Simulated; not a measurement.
# Alloy of AlN and BN (6 of 48 Al sites exchanged), 96 atoms

Wanted: the relaxed alloy cell and its gap (PBEsol and HSE06).

Method: density functional theory, PAW datasets, plane waves.

**1. Starting point**

96 atoms (42 Al, 6 B, 48 N); a = 9.135 Å, b = 10.548 Å, c = 9.780 Å, α = 90.00°, β = 90.00°, γ = 90.00°. All atoms were shaken off their sites by about 0.02 Å along each axis.

Plan of the steps: (2) PBEsol cell relaxation at the single k point (½, ½, ½), on 7 threads of Arm Neoverse-V2; (3) HSE06 single point at the Γ point alone, on 7 threads of Arm Neoverse-V2.

**2. Relaxing cell and atoms with PBEsol**

Input file in.yaml:

```yaml
crystal:
  lattice:
    - [9.135233, 0.000000, 0.000000]
    - [0.000000, 10.548458, 0.000000]
    - [0.000000, 0.000000, 9.779800]
  atoms:
    - { symbol: Al, position: [0.165867, 0.082662, 0.244939] }
    - { symbol: Al, position: [0.167855, 0.083359, 0.749864] }
    - { symbol: Al, position: [0.998900, 0.333698, 0.252590] }
    - { symbol: Al, position: [0.000802, 0.334795, 0.752033] }
    - { symbol: Al, position: [0.499593, 0.083091, 0.248479] }
    - { symbol: Al, position: [0.504523, 0.080650, 0.748494] }
    - { symbol: Al, position: [0.333248, 0.332418, 0.249870] }
    - { symbol: Al, position: [0.334797, 0.329959, 0.752052] }
    - { symbol: Al, position: [0.163316, 0.584712, 0.747930] }
    - { symbol: Al, position: [0.000821, 0.829304, 0.249605] }
    - { symbol: Al, position: [0.999992, 0.834630, 0.745183] }
    - { symbol: Al, position: [0.831007, 0.085329, 0.250785] }
    - { symbol: Al, position: [0.832441, 0.083494, 0.750946] }
    - { symbol: Al, position: [0.670350, 0.332734, 0.749279] }
    - { symbol: Al, position: [0.502106, 0.581694, 0.745270] }
    - { symbol: Al, position: [0.330442, 0.831644, 0.246970] }
    - { symbol: Al, position: [0.334686, 0.834499, 0.746862] }
    - { symbol: Al, position: [0.830682, 0.585412, 0.251675] }
    - { symbol: Al, position: [0.833866, 0.583424, 0.746249] }
    - { symbol: Al, position: [0.667435, 0.834382, 0.250260] }
    - { symbol: Al, position: [0.666821, 0.832161, 0.747185] }
    - { symbol: Al, position: [0.999782, 0.165000, 0.500987] }
    - { symbol: Al, position: [0.999437, 0.165469, 0.997920] }
    - { symbol: Al, position: [0.332479, 0.165077, 0.994594] }
    - { symbol: Al, position: [0.166644, 0.419963, 0.499767] }
    - { symbol: Al, position: [0.001055, 0.667109, 0.497432] }
    - { symbol: Al, position: [0.001270, 0.664240, 0.996980] }
    - { symbol: Al, position: [0.671097, 0.166110, 0.497574] }
    - { symbol: Al, position: [0.494829, 0.416491, 0.498276] }
    - { symbol: Al, position: [0.494281, 0.414778, 0.997050] }
    - { symbol: Al, position: [0.334643, 0.664445, 0.495303] }
    - { symbol: Al, position: [0.336949, 0.664445, 0.996402] }
    - { symbol: Al, position: [0.167050, 0.917375, 0.498973] }
    - { symbol: Al, position: [0.165912, 0.917845, 0.995647] }
    - { symbol: Al, position: [0.832563, 0.417119, 0.496145] }
    - { symbol: Al, position: [0.832995, 0.414802, 0.000770] }
    - { symbol: Al, position: [0.672076, 0.668535, 0.498265] }
    - { symbol: Al, position: [0.661788, 0.667233, 0.996687] }
    - { symbol: Al, position: [0.498213, 0.919204, 0.497662] }
    - { symbol: Al, position: [0.499505, 0.913625, 0.996706] }
    - { symbol: Al, position: [0.832069, 0.916413, 0.499612] }
    - { symbol: Al, position: [0.834288, 0.912995, 0.999303] }
    - { symbol: B, position: [0.164690, 0.577745, 0.249908] }
    - { symbol: B, position: [0.666613, 0.332900, 0.246276] }
    - { symbol: B, position: [0.500358, 0.584247, 0.246899] }
    - { symbol: B, position: [0.335713, 0.167808, 0.499884] }
    - { symbol: B, position: [0.167316, 0.416644, 0.998862] }
    - { symbol: B, position: [0.670520, 0.166872, 0.996109] }
    - { symbol: N, position: [0.998741, 0.165635, 0.189059] }
    - { symbol: N, position: [0.999470, 0.167334, 0.693279] }
    - { symbol: N, position: [0.331458, 0.167800, 0.189477] }
    - { symbol: N, position: [0.333410, 0.166498, 0.690332] }
    - { symbol: N, position: [0.168116, 0.414893, 0.192170] }
    - { symbol: N, position: [0.166318, 0.416612, 0.687341] }
    - { symbol: N, position: [0.000565, 0.669942, 0.188096] }
    - { symbol: N, position: [0.999661, 0.666031, 0.687788] }
    - { symbol: N, position: [0.667888, 0.165166, 0.189430] }
    - { symbol: N, position: [0.666058, 0.168928, 0.690951] }
    - { symbol: N, position: [0.502714, 0.417203, 0.186183] }
    - { symbol: N, position: [0.500657, 0.417114, 0.689313] }
    - { symbol: N, position: [0.331254, 0.665172, 0.191576] }
    - { symbol: N, position: [0.335432, 0.668582, 0.689086] }
    - { symbol: N, position: [0.164736, 0.913906, 0.188124] }
    - { symbol: N, position: [0.166229, 0.913959, 0.689487] }
    - { symbol: N, position: [0.834112, 0.419248, 0.187937] }
    - { symbol: N, position: [0.829514, 0.415183, 0.691485] }
    - { symbol: N, position: [0.665957, 0.665859, 0.190204] }
    - { symbol: N, position: [0.664992, 0.667864, 0.689147] }
    - { symbol: N, position: [0.500509, 0.917286, 0.191238] }
    - { symbol: N, position: [0.501062, 0.914577, 0.686471] }
    - { symbol: N, position: [0.833947, 0.914937, 0.193349] }
    - { symbol: N, position: [0.832977, 0.916533, 0.689778] }
    - { symbol: N, position: [0.170643, 0.081328, 0.437275] }
    - { symbol: N, position: [0.167835, 0.081972, 0.942642] }
    - { symbol: N, position: [0.000333, 0.331114, 0.439390] }
    - { symbol: N, position: [0.998853, 0.335356, 0.938663] }
    - { symbol: N, position: [0.502100, 0.083345, 0.438854] }
    - { symbol: N, position: [0.500169, 0.079582, 0.938904] }
    - { symbol: N, position: [0.335801, 0.333681, 0.439502] }
    - { symbol: N, position: [0.331968, 0.333842, 0.938395] }
    - { symbol: N, position: [0.167146, 0.582420, 0.441171] }
    - { symbol: N, position: [0.164733, 0.583856, 0.938581] }
    - { symbol: N, position: [0.998884, 0.832811, 0.438863] }
    - { symbol: N, position: [0.000856, 0.837048, 0.938335] }
    - { symbol: N, position: [0.832814, 0.085235, 0.438845] }
    - { symbol: N, position: [0.836141, 0.082517, 0.938884] }
    - { symbol: N, position: [0.665354, 0.336387, 0.437855] }
    - { symbol: N, position: [0.661622, 0.335599, 0.935094] }
    - { symbol: N, position: [0.497759, 0.583774, 0.440213] }
    - { symbol: N, position: [0.498263, 0.585410, 0.938294] }
    - { symbol: N, position: [0.333342, 0.834582, 0.435349] }
    - { symbol: N, position: [0.330417, 0.832456, 0.939238] }
    - { symbol: N, position: [0.830490, 0.584518, 0.435164] }
    - { symbol: N, position: [0.834257, 0.584444, 0.936978] }
    - { symbol: N, position: [0.667111, 0.835373, 0.439521] }
    - { symbol: N, position: [0.666344, 0.834884, 0.938580] }
kpoints:
  mp_grid: { grid: [1, 1, 1], shift: [0.5, 0.5, 0.5] }
hamiltonian:
  xc: pbesol
scf:
  occupations: { method: fermi_dirac, width: 0.01 }
relax:
  f_tol: 0.03
  max_steps: 80
  escape_saddle: false
  adjacent_minimum: "off"
  cell: { fix: [alpha, beta, gamma] }
output:
  forces: true
  eigenvalues: true
  populations: true
```

Command:

```
dft run in.yaml --threads 7 --pin off --max-ram 13300MiB --runs-dir r --events-out ev --progress --plain
```

The log of this run was not kept. Its report gave:

| item | value |
| --- | --- |
| plane waves | 18489 |
| k points | 1 |
| bands | 288 |
| electrons | 384 |
| SCF iterations of the last step | 6 |
| free energy (eV) | -41245.0148 |
| E at zero smearing (eV) | -41245.0148 |
| Fermi energy (eV) | 9.811 |
| largest force (eV/Å) | 0.004 on atom 43 |
| pressure (GPa) | 0.00 |

Wall time 58 s (7 threads of Arm Neoverse-V2, shared host); peak memory 1.9 GiB.

The walk (solves on a freshly chosen basis count as rows, and their energies jump a little):

| accepted step | energy change (eV) | largest force component (eV/Å) | SCF cycles | pressure (GPa) |
| --- | --- | --- | --- | --- |
| 1 | 0.000 | 3.909 | 8 | 4.34 |
| 2 | -8.552 | 2.183 | 7 | 2.45 |
| 3 | -11.050 | 0.546 | 6 | -0.75 |
| 4 | -11.179 | 0.413 | 6 | 0.07 |
| 5 | -11.196 | 0.100 | 6 | 0.02 |
| 6 | -11.196 | 0.013 | 6 | 0.00 |
| 7 | -11.202 | 0.013 | 8 | 0.02 |
| 8 | -11.202 | 0.004 | 6 | 0.00 |
| 9 | -11.202 | 0.004 | 6 | 0.00 |

Largest shifts, less the median shift:

| atom | shift (Å) | dx | dy | dz |
| --- | --- | --- | --- | --- |
| N81 | 0.306 | 0.015 | -0.092 | -0.292 |
| N57 | 0.298 | -0.056 | 0.259 | -0.135 |
| N86 | 0.283 | -0.202 | 0.165 | 0.110 |
| N87 | 0.270 | 0.021 | -0.065 | -0.262 |
| N53 | 0.258 | -0.007 | 0.207 | -0.154 |
| N78 | 0.258 | 0.144 | 0.208 | 0.048 |
| N55 | 0.250 | 0.170 | -0.168 | 0.072 |
| N76 | 0.244 | 0.189 | 0.112 | 0.107 |

|  | before | after | change |
| --- | --- | --- | --- |
| a (Å) | 9.135 | 9.097 | -0.42 % |
| b (Å) | 10.548 | 10.591 | +0.41 % |
| c (Å) | 9.780 | 9.789 | +0.09 % |
| volume (Å³/atom) | 9.817 | 9.825 | +0.08 % |

Bonds in the relaxed cell, counted within a distance cut:

| pair | count | mean (Å) | spread (Å) | least | most |
| --- | --- | --- | --- | --- | --- |
| Al–N | 168 | 1.887 | 0.029 | 1.834 | 1.986 |
| B–N | 24 | 1.660 | 0.048 | 1.588 | 1.786 |

At the single k point (½, ½, ½) the filled levels end at 7.145 eV and the empty ones begin at 12.477 eV, a spacing of 5.33 eV.

**3. HSE06 on the final geometry**

Input file in.yaml:

```yaml
crystal:
  lattice:
    - [9.097243, 0.000000, 0.000000]
    - [0.000000, 10.591408, 0.000000]
    - [0.000000, 0.000000, 9.788857]
  atoms:
    - { symbol: Al, position: [0.172298, 0.085665, 0.254233] }
    - { symbol: Al, position: [0.169588, 0.084342, 0.742022] }
    - { symbol: Al, position: [0.999287, 0.337714, 0.242940] }
    - { symbol: Al, position: [0.003570, 0.336790, 0.753984] }
    - { symbol: Al, position: [0.497239, 0.094035, 0.247236] }
    - { symbol: Al, position: [0.501152, 0.089056, 0.747407] }
    - { symbol: Al, position: [0.334623, 0.339820, 0.248194] }
    - { symbol: Al, position: [0.331186, 0.335100, 0.746039] }
    - { symbol: Al, position: [0.168403, 0.579072, 0.751142] }
    - { symbol: Al, position: [0.003509, 0.828940, 0.248852] }
    - { symbol: Al, position: [0.000424, 0.831500, 0.749155] }
    - { symbol: Al, position: [0.828888, 0.089722, 0.241135] }
    - { symbol: Al, position: [0.828632, 0.087603, 0.754658] }
    - { symbol: Al, position: [0.665410, 0.330118, 0.751547] }
    - { symbol: Al, position: [0.499650, 0.580172, 0.746416] }
    - { symbol: Al, position: [0.335685, 0.824753, 0.247348] }
    - { symbol: Al, position: [0.333774, 0.828713, 0.749256] }
    - { symbol: Al, position: [0.828384, 0.577600, 0.248966] }
    - { symbol: Al, position: [0.832550, 0.582509, 0.748578] }
    - { symbol: Al, position: [0.660826, 0.831324, 0.250452] }
    - { symbol: Al, position: [0.665550, 0.833017, 0.749109] }
    - { symbol: Al, position: [0.002676, 0.168301, 0.498947] }
    - { symbol: Al, position: [0.002941, 0.172432, 0.999644] }
    - { symbol: Al, position: [0.332780, 0.175037, 0.998332] }
    - { symbol: Al, position: [0.168688, 0.410905, 0.492675] }
    - { symbol: Al, position: [0.005501, 0.662788, 0.491614] }
    - { symbol: Al, position: [0.004538, 0.658551, 0.003678] }
    - { symbol: Al, position: [0.662066, 0.168873, 0.491409] }
    - { symbol: Al, position: [0.500493, 0.408789, 0.486980] }
    - { symbol: Al, position: [0.499829, 0.414145, 0.007653] }
    - { symbol: Al, position: [0.333495, 0.660349, 0.485014] }
    - { symbol: Al, position: [0.333951, 0.654975, 0.007602] }
    - { symbol: Al, position: [0.171673, 0.919073, 0.499174] }
    - { symbol: Al, position: [0.168082, 0.916212, 0.999398] }
    - { symbol: Al, position: [0.830974, 0.414031, 0.493518] }
    - { symbol: Al, position: [0.830904, 0.411262, 0.003159] }
    - { symbol: Al, position: [0.663047, 0.665790, 0.493414] }
    - { symbol: Al, position: [0.660892, 0.664599, 0.003726] }
    - { symbol: Al, position: [0.494466, 0.922819, 0.499805] }
    - { symbol: Al, position: [0.501406, 0.923649, 0.998770] }
    - { symbol: Al, position: [0.833428, 0.918094, 0.499276] }
    - { symbol: Al, position: [0.830363, 0.920628, 0.999659] }
    - { symbol: B, position: [0.172589, 0.575358, 0.247594] }
    - { symbol: B, position: [0.666843, 0.338909, 0.247952] }
    - { symbol: B, position: [0.503489, 0.573508, 0.256341] }
    - { symbol: B, position: [0.333741, 0.168330, 0.499781] }
    - { symbol: B, position: [0.167909, 0.423637, 0.003191] }
    - { symbol: B, position: [0.663713, 0.176493, 0.005089] }
    - { symbol: N, position: [0.004242, 0.168177, 0.190229] }
    - { symbol: N, position: [0.998168, 0.169409, 0.693147] }
    - { symbol: N, position: [0.330736, 0.174889, 0.185722] }
    - { symbol: N, position: [0.334511, 0.169838, 0.670576] }
    - { symbol: N, position: [0.167780, 0.434442, 0.177864] }
    - { symbol: N, position: [0.166131, 0.417789, 0.682167] }
    - { symbol: N, position: [0.019632, 0.654045, 0.196896] }
    - { symbol: N, position: [0.002785, 0.664496, 0.686977] }
    - { symbol: N, position: [0.662137, 0.189636, 0.177061] }
    - { symbol: N, position: [0.667070, 0.169114, 0.681394] }
    - { symbol: N, position: [0.516563, 0.425301, 0.202901] }
    - { symbol: N, position: [0.502212, 0.415016, 0.681951] }
    - { symbol: N, position: [0.335463, 0.644567, 0.201782] }
    - { symbol: N, position: [0.332787, 0.663016, 0.680927] }
    - { symbol: N, position: [0.169774, 0.916966, 0.191465] }
    - { symbol: N, position: [0.167907, 0.915802, 0.690453] }
    - { symbol: N, position: [0.812716, 0.407802, 0.194753] }
    - { symbol: N, position: [0.831807, 0.414951, 0.689236] }
    - { symbol: N, position: [0.643338, 0.657349, 0.198352] }
    - { symbol: N, position: [0.665035, 0.666795, 0.686011] }
    - { symbol: N, position: [0.498512, 0.922810, 0.190669] }
    - { symbol: N, position: [0.498105, 0.920109, 0.693132] }
    - { symbol: N, position: [0.831724, 0.914611, 0.190761] }
    - { symbol: N, position: [0.833591, 0.919985, 0.693214] }
    - { symbol: N, position: [0.186298, 0.092364, 0.449048] }
    - { symbol: N, position: [0.169584, 0.083312, 0.935150] }
    - { symbol: N, position: [0.999548, 0.332526, 0.434203] }
    - { symbol: N, position: [0.019997, 0.345922, 0.951038] }
    - { symbol: N, position: [0.479342, 0.094023, 0.443084] }
    - { symbol: N, position: [0.516421, 0.099213, 0.945247] }
    - { symbol: N, position: [0.332272, 0.312636, 0.441794] }
    - { symbol: N, position: [0.314517, 0.346081, 0.946215] }
    - { symbol: N, position: [0.169178, 0.573702, 0.412803] }
    - { symbol: N, position: [0.168132, 0.564016, 0.944085] }
    - { symbol: N, position: [0.002644, 0.833596, 0.440524] }
    - { symbol: N, position: [0.999240, 0.829508, 0.942568] }
    - { symbol: N, position: [0.832484, 0.083794, 0.434592] }
    - { symbol: N, position: [0.814381, 0.098043, 0.951553] }
    - { symbol: N, position: [0.668057, 0.330268, 0.412554] }
    - { symbol: N, position: [0.663953, 0.315938, 0.944807] }
    - { symbol: N, position: [0.500869, 0.576041, 0.418507] }
    - { symbol: N, position: [0.500901, 0.576918, 0.936933] }
    - { symbol: N, position: [0.334435, 0.829982, 0.438205] }
    - { symbol: N, position: [0.335070, 0.826186, 0.943685] }
    - { symbol: N, position: [0.832913, 0.582494, 0.438926] }
    - { symbol: N, position: [0.830410, 0.579984, 0.943997] }
    - { symbol: N, position: [0.662905, 0.835834, 0.441663] }
    - { symbol: N, position: [0.665314, 0.831934, 0.941521] }
kpoints:
  mp_grid: { grid: [1, 1, 1] }
hamiltonian:
  xc: hse06
scf:
  occupations: { method: fermi_dirac, width: 0.01 }
output:
  forces: true
  eigenvalues: true
  populations: true
  eigenstates: { kpoints: [[0, 0, 0]], e_range: [-6.0, 6.0], localisation: true }
```

Command:

```
dft run in.yaml --threads 7 --pin off --max-ram 13300MiB --runs-dir r --events-out ev --progress --plain
```

Only the run's report was kept, not its log:

| item | value |
| --- | --- |
| plane waves | 18489 |
| k points | 1 |
| bands | 288 |
| electrons | 384 |
| SCF iterations | 15 |
| outer exchange loops | 2 |
| free energy (eV) | -42080.2600 |
| E at zero smearing (eV) | -42080.2600 |
| Fermi energy (eV) | 9.519 |
| largest force (eV/Å) | 0.323 on atom 76 |

Wall time 3.2 min (7 threads of Arm Neoverse-V2, shared host); peak memory 4.9 GiB.

Top filled level 6.702 eV, lowest empty level 12.336 eV: 5.63 eV apart at the Γ point alone.

Frontier states and how far they spread:

| level (eV) | spin | filling | atoms sharing it | main element | its share | largest atom |
| --- | --- | --- | --- | --- | --- | --- |
| -0.43 | both | 2.00 | 39.8 | N | 0.86 | – |
| -0.42 | both | 2.00 | 44.2 | N | 0.84 | – |
| -0.36 | both | 2.00 | 29.0 | N | 0.85 | – |
| -0.18 | both | 2.00 | 49.7 | N | 0.86 | – |
| -0.10 | both | 2.00 | 39.6 | N | 0.86 | – |
| 0.00 | both | 2.00 | 55.8 | N | 0.86 | – |
| 5.63 | both | 0.00 | 82.8 | N | 0.53 | – |
| 6.10 | both | 0.00 | 46.0 | Al | 0.47 | – |

The largest force by HSE06 is 0.32 eV/Å, on N76: the geometry is not this level's minimum.

**4. What came out**

```
             level                     time   k points  top filled to lowest empty (eV)
PBEsol, relaxation     58 s (7 CPU threads)  (½, ½, ½)                             5.33
             HSE06  3.2 min (7 CPU threads)          Γ                             5.63
```

```
     quantity                                                                       value
   relaxation                                           9 recorded steps, 11.20 eV gained
largest shift                                                                0.31 Å (N81)
 relaxed cell  a = 9.097 Å, b = 10.591 Å, c = 9.789 Å, α = 90.00°, β = 90.00°, γ = 90.00°
   mean bonds                                                     Al–N 1.887, B–N 1.660 Å
```

**What this shows.** Relaxation gains 11.20 eV, with shifts up to 0.31 Å (N81), while the volume changes by +0.1 %. The mean lengths of the listed bonds run from B–N 1.66 Å to Al–N 1.89 Å. Rows on different k points differ by sampling as well as by level. With one k point the spacing samples only the states that fold onto it, so it can exceed the gap over the zone.
